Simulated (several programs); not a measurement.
**PdOS (Janus 1T monolayer) from semi-empirical methods to plane-wave DFT**

PdOS (Janus 1T monolayer), relaxed with r2SCAN in the unnamed code, was computed with several methods. In-plane lattice: a = 3.290 Å, b = 3.290 Å, γ = 120.0°; thickness between the outer nuclei 2.22 Å. Pd is surrounded by 3 O at 2.13 Å and 3 S at 2.28 Å; O is surrounded by 3 Pd at 2.13 Å; S is surrounded by 3 Pd at 2.28 Å. The cell comes from a prototype generator: it can be a known phase or a hypothetical one. Spin polarisation is off.

```
Pd O S
1.0
     3.28952    0.00000    0.00000
    -1.64476    2.84881    0.00000
     0.00000    0.00000   29.16413
Pd O S
1 1 1
Direct
  0.00000 0.00000 0.31204
  0.33333 0.66667 0.34501
  0.66667 0.33333 0.26874
```
Periodic in the plane only; c spans the vacuum.

Gaps and times are for a single point on this cell. Times are rough, from shared hosts (Arm Neoverse V2), and each method has its own mesh and cell size. PM6 (MOPAC), PM7 (MOPAC), GFN1-xTB (tblite), GFN2-xTB (tblite) treat a cluster of cells at its zone centre, which samples few k points: where these miss a band edge, the gap comes out too large for that reason alone. Gaps from k meshes are read at a limited set of points (mesh, symmetry points, PBE's band edges), so each method's own least gap may be somewhat smaller. xTB and the PM methods were fitted mostly to molecules, and can miss a solid's gap by electronvolts. Minimal bases can be far off for gaps. Times of the plane-wave rungs are withheld (a dash), since they come from other jobs, hosts and meshes; the meshes of hybrids and Hartree-Fock don't converge their gaps to the digits shown. GLLB-SC's gap includes the derivative discontinuity. d marks a direct gap, i an indirect one (no mark: not told apart).

```tsv
method	kind	gap (eV)	atoms computed	processor time
GFN1-xTB (tblite)	tight binding	1.64	cluster	–
GFN2-xTB (tblite)	tight binding	1.26	cluster	–
PM6 (MOPAC)	semi-empirical	6.07	cluster	–
light PBE (260 eV, its own mesh)	light plane-wave	0.79 i	3	3.4 s
PBE	semilocal	0.83 i	3	–
PM7 (MOPAC)	semi-empirical	4.44	cluster	–
LDA	semilocal	0.77 i	3	–
PBE/single zeta (GPAW)	small basis	0.75 i	3	–
r2SCAN	semilocal	0.99 i	3	–
GLLB-SC (GPAW)	model potential	1.54	3	–
PBE+SOC	semilocal	0.79 i	3	–
r2SCANh	hybrid	1.65 i	3	–
Hartree-Fock	exact exchange	8.23 i	3	–
HSE06	hybrid	1.83 i	3	–
PBE0	hybrid	2.56 i	3	–
HSE06+SOC	hybrid	1.80 i	3	–
```

Against HSE06 (1.83 eV) the nearest gap at the points sampled is that of HSE06+SOC (-0.03 eV) and the farthest that of Hartree-Fock (+6.40 eV). HSE06 is only a yardstick of convenience, and nearness to it can be luck.

Only the rows marked +SOC include spin-orbit coupling.
